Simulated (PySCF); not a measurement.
# ThH2: structure of the singlet

The task is one start of a wider search on ThH2: the singlet, built as side-on. It is relaxed, tested by its Hessian and followed downhill if it is a saddle.

The runs use PySCF 2.14.0; PBE0, basis Th Stuttgart RSC 1997 with ECP60, H def2-TZVP, scalar-relativistic core potentials, no spin–orbit coupling, density fitting.

**1. Where the work starts**

3 atoms, charge 0, spin multiplicity 1.

Bond lengths: Th1–H2 2.111 Å, Th1–H3 2.111 Å, H2–H3 0.840 Å. Angles: H2–Th1–H3 22.9°, Th1–H2–H3 78.5°, Th1–H3–H2 78.5°.

```xyz
3
charge 0 multiplicity 1
Th    0.0000    0.0000    0.0000
H     0.4200    0.0000    2.0692
H    -0.4200    0.0000    2.0692
```

**2. The SCF at the typed geometry**

One driver script runs all steps and calls PySCF; scf.py shows how it sets up the SCF of each step. The optimiser is the driver's own. After this first run the driver tries any further starts and a stability analysis.

Contents of scf.py:

```python
from pyscf import gto, scf, dft
mol = gto.M(atom='''
Th     0.000000     0.000000     0.000000
H      0.420000     0.000000     2.069205
H     -0.420000     0.000000     2.069205''',
    basis={'Th': 'Stuttgart RSC 1997', 'H': 'def2-TZVP'},
    ecp={'Th': 'Stuttgart RSC 1997'},
    charge=0, spin=0)
mf = dft.RKS(mol, xc='PBE0')
mf.grids.atom_grid = (50, 194)
mf.grids.prune = None
aux = {'Th': 'AutoAux', 'H': 'def2-universal-JKFIT'}  # AutoAux: made from the orbital basis by basis_set_exchange (get_aux=1)
mf = mf.density_fit(auxbasis=aux)
mf.conv_tol = 1e-08
mf.diis_space = 10
mf.max_cycle = 60
mf.verbose = 4
# dm0: spherical densities of the free atoms in this basis, scaled to the electron count
mf.diis, mf.max_cycle = scf.ADIIS(), 15
mf.kernel(dm0)
mf.diis, mf.max_cycle = True, 60
mf.kernel(mf.make_rdm1())
```

Run with:

```bash
$ OMP_NUM_THREADS=2 python axn.py task.json out
```

Output, shortened:

```text
[... the frontier levels of the middle cycles are left out ...]
init E= -408.461524296587
  HOMO = -0.158983000663524  LUMO = -0.119459480869356  gap/eV = 1.07549
cycle= 1 E= -408.585030626715  delta_E= -0.124  |g|= 0.332  |ddm|= 4.71
  HOMO = -0.126286729847601  LUMO = -0.0976377043640395  gap/eV = 0.77958
cycle= 2 E= -408.52121638353  delta_E= 0.0638  |g|= 0.676  |ddm|= 1.65
  HOMO = -0.149649776148049  LUMO = -0.0851185336689321  gap/eV = 1.75598
cycle= 3 E= -408.62117975817  delta_E= -0.1  |g|= 0.0859  |ddm|= 0.845
cycle= 4 E= -408.619534445195  delta_E= 0.00165  |g|= 0.135  |ddm|= 0.629
cycle= 5 E= -408.623210596915  delta_E= -0.00368  |g|= 0.0129  |ddm|= 0.256
cycle= 6 E= -408.623250594499  delta_E= -4e-05  |g|= 0.008  |ddm|= 0.114
cycle= 7 E= -408.623246412193  delta_E= 4.18e-06  |g|= 0.0107  |ddm|= 0.0784
cycle= 8 E= -408.623275658358  delta_E= -2.92e-05  |g|= 0.00392  |ddm|= 0.0311
cycle= 9 E= -408.623274975553  delta_E= 6.83e-07  |g|= 0.00542  |ddm|= 0.0128
cycle= 10 E= -408.62327902344  delta_E= -4.05e-06  |g|= 0.000794  |ddm|= 0.00719
cycle= 11 E= -408.623279252829  delta_E= -2.29e-07  |g|= 0.00141  |ddm|= 0.00519
cycle= 12 E= -408.623279295594  delta_E= -4.28e-08  |g|= 0.00166  |ddm|= 0.00484
cycle= 13 E= -408.623279802096  delta_E= -5.07e-07  |g|= 0.000351  |ddm|= 0.00283
cycle= 14 E= -408.623279830488  delta_E= -2.84e-08  |g|= 0.000533  |ddm|= 0.00138
cycle= 15 E= -408.623279834356  delta_E= -3.87e-09  |g|= 0.000626  |ddm|= 0.00155
SCF not converged.
init E= -408.623279834356
cycle= 1 E= -408.623279737016  delta_E= 9.73e-08  |g|= 0.00104  |ddm|= 0.00223
cycle= 2 E= -408.623279431918  delta_E= 3.05e-07  |g|= 0.00174  |ddm|= 0.00371
cycle= 3 E= -408.623279914072  delta_E= -4.82e-07  |g|= 1.92e-05  |ddm|= 0.00232
cycle= 4 E= -408.623279917544  delta_E= -3.47e-09  |g|= 4.57e-06  |ddm|= 0.000426
  HOMO = -0.163459482886686  LUMO = -0.0811522165155709  gap/eV = 2.23969
Extra cycle  E= -408.623279917567  delta_E= -2.28e-11  |g|= 6.72e-06  |ddm|= 3.95e-05
converged SCF energy = -408.623279917567
```

This step, with its further starts and checks, needed 16 s of wall time on 2 threads of Arm Neoverse V2, shared host.

Energies from each starting density:

| start | energy (Eh) |
| --- | --- |
| the minimal-basis guess | -408.623280 |
| a thermally smeared density | -408.623280 |
| a smeared PBE density | -408.623280 |

The test of internal stability and the other starts found no lower closed-shell solution.

**3. Relaxing the singlet from the side-on start**

The program finds C2v symmetry in the start, which this walk keeps.

Edit scf.py of step 2 so:

```diff
@@ -3,3 +3,3 @@
-Th     0.000000     0.000000     0.000000
-H      0.420000     0.000000     2.069205
-H     -0.420000     0.000000     2.069205''',
+Th     0.000000     0.000000    -0.017820
+H      0.420000     0.000000     2.051385
+H     -0.420000     0.000000     2.051385''',
@@ -18,5 +18 @@
-# dm0: spherical densities of the free atoms in this basis, scaled to the electron count
-mf.diis, mf.max_cycle = scf.ADIIS(), 15
-mf.kernel(dm0)
-mf.diis, mf.max_cycle = True, 60
-mf.kernel(mf.make_rdm1())
+mf.kernel()
```

Energy and gradient, step by step:

| step | energy (Eh) | change (kJ/mol) | largest symmetric gradient (Eh/bohr) |
| --- | --- | --- | --- |
| 0 | -408.623280 | 0.00 | 0.03479 |
| 1 | -408.627756 | -11.75 | 0.01999 |
| 2 | -408.634909 | -30.53 | 0.02196 |
| 3 | -408.654993 | -83.26 | 0.01624 |
| 4 | -408.656823 | -88.07 | 0.03573 |
| 5 | -408.659083 | -94.00 | 0.02272 |
| 6 | -408.661265 | -99.73 | 0.00218 |
| 7 | -408.661382 | -100.04 | 0.00072 |
| 8 | -408.661395 | -100.07 | 0.00071 |
| 9 | -408.661398 | -100.08 | 0.00024 |

The walk took 27 s.

Geometry (Å) and forces (eV/Å) at some steps:

```
step 0
Th   0.000   0.000  -0.018   0.000   0.000   0.481
H    0.420   0.000   2.051   1.789   0.000  -0.241
H   -0.420   0.000   2.051  -1.789   0.000  -0.241
step 1
Th   0.000   0.000  -0.006   0.000   0.000   0.828
H    0.460   0.000   2.045   1.028   0.000  -0.414
H   -0.460   0.000   2.045  -1.028   0.000  -0.414
step 5
Th   0.000   0.000   0.257   0.000   0.000  -1.168
H    0.933   0.000   1.914   0.452   0.000   0.584
H   -0.933   0.000   1.914  -0.452   0.000   0.584
step 9
Th   0.000   0.000   0.251   0.000   0.000   0.012
H    1.068   0.000   1.917  -0.002   0.000  -0.006
H   -1.068   0.000   1.917   0.002   0.000  -0.006
```

After 9 steps and 100.1 kJ/mol it ends at C2v: Th–H 1.979 Å (×2); H–Th–H 65.3°.

**4. Is it a minimum? Harmonic modes**

The point is checked on the finer grid, and tightened if its gradient asks for it. The Hessian and the dipole derivatives come from central differences of analytic gradients, with steps of 0.02 bohr.

Edit scf.py of step 3 so:

```diff
@@ -3,3 +3,3 @@
-Th     0.000000     0.000000    -0.017820
-H      0.420000     0.000000     2.051385
-H     -0.420000     0.000000     2.051385''',
+Th     0.000000     0.000000    -0.013817
+H      1.068304     0.000000     1.651072
+H     -1.068304     0.000000     1.651072''',
@@ -10 +10 @@
-mf.grids.atom_grid = (50, 194)
+mf.grids.atom_grid = (75, 302)
@@ -14 +14 @@
-mf.conv_tol = 1e-08
+mf.conv_tol = 1e-10
```

This SCF starts from the last density.

Log of the central SCF (cycles and frontier levels):

```text
init E= -408.661362576135
  HOMO = -0.161363578394422  LUMO = -0.0783836020571192  gap/eV = 2.25800
cycle= 1 E= -408.66136257614  delta_E= -5.17e-12  |g|= 3.06e-06  |ddm|= 9.4e-06
  HOMO = -0.161363591177173  LUMO = -0.0783836112256458  gap/eV = 2.25800
Extra cycle  E= -408.661362576139  delta_E= 7.96e-13  |g|= 4.23e-06  |ddm|= 1.16e-05
converged SCF energy = -408.661362576139
```

The whole step took 37 s.

Geometry: C2v; Th–H 1.978 Å (×2); H–Th–H 65.4°.

Modes, for the most abundant isotopes:

| symmetry | ω (cm⁻¹) | IR (km/mol) |
| --- | --- | --- |
| a1 | 527 | 0.0 |
| b2 | 1572 | 109 |
| a1 | 1645 | 335 |

All wavenumbers are real: a minimum.

Properties at this point:

```
Dipole moment                                                   : 3.55 D
Highest occupied level                                          : -4.39 eV
Lowest empty level                                              : -2.13 eV
Rotational constants                                            : 7.328, 3.043, 2.15 cm⁻¹
Zero-point energy                                               : 22.4 kJ/mol
Principal polarisabilities                                      : 112.9, 142.6, 156.7 bohr³
Principal traceless quadrupole moments about the centre of mass : -1.19, 0.49, 0.70 D Å
Entropy at 298.15 K and 1 bar                                   : 241.3 J/(mol K)
Heat capacity Cp at 298.15 K                                    : 38.7 J/(mol K)
Enthalpy at 298.15 K above 0 K                                  : 10.47 kJ/mol
Rotational symmetry number                                      : 2
```

Charges (e) and bond orders:

```json
{"atom": "Th1", "Mulliken": "0.21", "Löwdin": "0.17", "polar tensor": "0.59", "Mayer order to Th1": "–"}
{"atom": "H2,3", "Mulliken": "-0.10", "Löwdin": "-0.09", "polar tensor": "-0.29", "Mayer order to Th1": "0.99"}
```

Outer orbital energies (eV). occupied: -95.88, -48.46, -24.78, -24.74, -24.63, -8.11, -7.53, -4.39; empty: -2.13, -2.13, -2.02, -1.61.

Mulliken populations on Th1 (outside its core potential): s 5.57, p 12.15, d 11.82, f 0.25.

**5. The broken-symmetry singlet**

A stability analysis found the closed shell of the lowest minimum unstable towards spin polarisation, so the unrestricted solution is followed.

The program finds C2v symmetry in the start, which may break.

Edit scf.py of step 4 so:

```diff
@@ -3,3 +3,3 @@
-Th     0.000000     0.000000    -0.013817
-H      1.068304     0.000000     1.651072
-H     -1.068304     0.000000     1.651072''',
+Th     0.000000     0.000000    -0.014338
+H      1.068304     0.000000     1.650550
+H     -1.068304     0.000000     1.650550''',
@@ -9,2 +9,2 @@
-mf = dft.RKS(mol, xc='PBE0')
-mf.grids.atom_grid = (75, 302)
+mf = dft.UKS(mol, xc='PBE0')
+mf.grids.atom_grid = (50, 194)
@@ -14 +14 @@
-mf.conv_tol = 1e-10
+mf.conv_tol = 1e-08
```

Energy and gradient, step by step:

| step | energy (Eh) | change (kJ/mol) | largest gradient (Eh/bohr) |
| --- | --- | --- | --- |
| 0 | -408.667355 | 0.00 | 0.00269 |
| 1 | -408.667489 | -0.35 | 0.00209 |
| 2 | -408.667698 | -0.90 | 0.00036 |
| 3 | -408.667702 | -0.91 | 0.00049 |
| 4 | -408.667704 | -0.91 | 0.00032 |
| 5 | -408.667704 | -0.92 | 0.00007 |

The walk took 20 s.

Positions (Å) and forces (eV/Å) along the way:

```
step 0
Th   0.000   0.000  -0.014   0.000   0.000  -0.138
H    1.068   0.000   1.651   0.137   0.000   0.069
H   -1.068   0.000   1.651  -0.137   0.000   0.069
step 1
Th   0.000   0.000  -0.010   0.000   0.000  -0.107
H    1.087   0.000   1.649   0.105   0.000   0.054
H   -1.087   0.000   1.649  -0.105   0.000   0.054
step 3
Th   0.000   0.000   0.005   0.000   0.000   0.025
H    1.153   0.000   1.641  -0.003   0.000  -0.013
H   -1.153   0.000   1.641   0.003   0.000  -0.013
step 5
Th   0.000   0.000   0.007   0.000   0.000   0.004
H    1.157   0.000   1.640  -0.001   0.000  -0.002
H   -1.157   0.000   1.640   0.001   0.000  -0.002
```

It settles in C2v symmetry, 0.9 kJ/mol below the start, after 5 steps: Th–H 2.001 Å (×2); H–Th–H 70.6°.

**6. Hessian and properties**

As before: finer grid, then central differences.

Edit scf.py of step 5 so:

```diff
@@ -3,3 +3,3 @@
-Th     0.000000     0.000000    -0.014338
-H      1.068304     0.000000     1.650550
-H     -1.068304     0.000000     1.650550''',
+Th    -0.000000    -0.000000    -0.014059
+H      1.156862     0.000000     1.618433
+H     -1.156862    -0.000000     1.618433''',
@@ -10 +10 @@
-mf.grids.atom_grid = (50, 194)
+mf.grids.atom_grid = (75, 302)
@@ -14 +14 @@
-mf.conv_tol = 1e-08
+mf.conv_tol = 1e-10
```

SCF at the final geometry:

```text
init E= -408.667668011093
[... the frontier-level lines of each cycle are left out ...]
cycle= 1 E= -408.667668011088  delta_E= 4.89e-12  |g|= 7.9e-06  |ddm|= 2.31e-05
Extra cycle  E= -408.667668011066  delta_E= 2.27e-11  |g|= 1.22e-05  |ddm|= 3.09e-05
converged SCF energy = -408.667668011066  <S^2> = 0.73548867  2S+1 = 1.9854356
```

The whole step needed 62 s of wall time on 2 threads of Arm Neoverse V2, shared host.

Geometry: C2v; Th–H 2.001 Å (×2); H–Th–H 70.6°.

Modes, for the most abundant isotopes:

```
ω (cm⁻¹)  IR (km/mol)     type
     457          2.7     bend
    1533          151  stretch
    1599          431  stretch
```

All wavenumbers are real: a minimum.

The SCF density has lower symmetry than the nuclear frame, so the modes carry no labels.

Properties at this point:

```yaml
Dipole_moment: 4.08 D
Highest_occupied_level: -4.41 eV
Lowest_empty_level: -1.81 eV
Rotational_constants: 6.249, 3.165, 2.101 cm⁻¹
Zero-point_energy: 21.5 kJ/mol
Principal_polarisabilities: 102.3, 144.8, 156.4 bohr³
Principal_traceless_quadrupole_moments_about_the_centre_of_mass: -0.43, 0.06, 0.37 D Å
Entropy_at_298.15_K_and_1_bar: 242.7 J/(mol K)
Heat_capacity_Cp_at_298.15_K: 39.4 J/(mol K)
Enthalpy_at_298.15_K_above_0_K: 10.61 kJ/mol
Rotational_symmetry_number: 2
Spin_squared_⟨S²⟩: 0.735
```

Charges (e) and bond orders:

| atom | Mulliken | Löwdin | polar tensor | spin (Mulliken) | Mayer order to Th1 |
| --- | --- | --- | --- | --- | --- |
| Th1 | 0.24 | 0.20 | 0.68 | 0.00 | – |
| H2,3 | -0.12 | -0.10 | -0.34 | 0.00 | 0.98 |

Outer orbital energies (eV). α occupied: -95.48, -47.99, -24.48, -24.37, -24.03, -7.78, -7.40, -4.41; empty: -1.81, -1.78, -1.54, -1.27. β occupied: -95.48, -47.99, -24.48, -24.37, -24.03, -7.78, -7.40, -4.41; empty: -1.81, -1.78, -1.54, -1.27.

Mulliken populations on Th1 (outside its core potential): s 5.28, p 12.12, d 12.10, f 0.25.

**7. The points found, side by side**

| spin | group | bonds | imaginary modes (cm⁻¹) | ΔE (kJ/mol) | with zero-point energy |
| --- | --- | --- | --- | --- | --- |
| broken-symmetry (Ms = 0) | C2v (density of lower symmetry) | Th–H 2.001 Å (×2) | none | 0.0 | 0.0 |
| singlet | C2v | Th–H 1.978 Å (×2) | none | 16.6 | 17.5 |

**8. Results**

| quantity | value |
| --- | --- |
| minimum | broken-symmetry (Ms = 0), C2v |
| geometry | Th–H 2.001 Å (×2); H–Th–H 70.6° |
| wavenumbers (cm⁻¹) | 457, 1533, 1599 |
| dipole moment | 4.08 D |
| highest occupied, lowest empty level (either spin) | -4.41, -1.81 eV |
| polar-tensor charge of Th1 | +0.68 e |
| zero-point energy | 21.5 kJ/mol |
| entropy at 298.15 K | 242.7 J/(mol K) |
| ⟨S²⟩ | 0.735 |

What this shows: The molecule stays C2v, as typed, and the end point is a minimum. The determinant is spin-contaminated (⟨S²⟩ = 0.74 against 0.00), so it is no pure spin state. The strongest infrared band lies at 1599 cm⁻¹ (stretch). Other starts or spin states, not run here, may lie lower. The determinant is spin-contaminated (⟨S²⟩ = 0.74, pure value 0.00). The SCF density has lower symmetry than the nuclear frame. A two-component treatment could change these values noticeably.

The search up to here took 2.8 min.
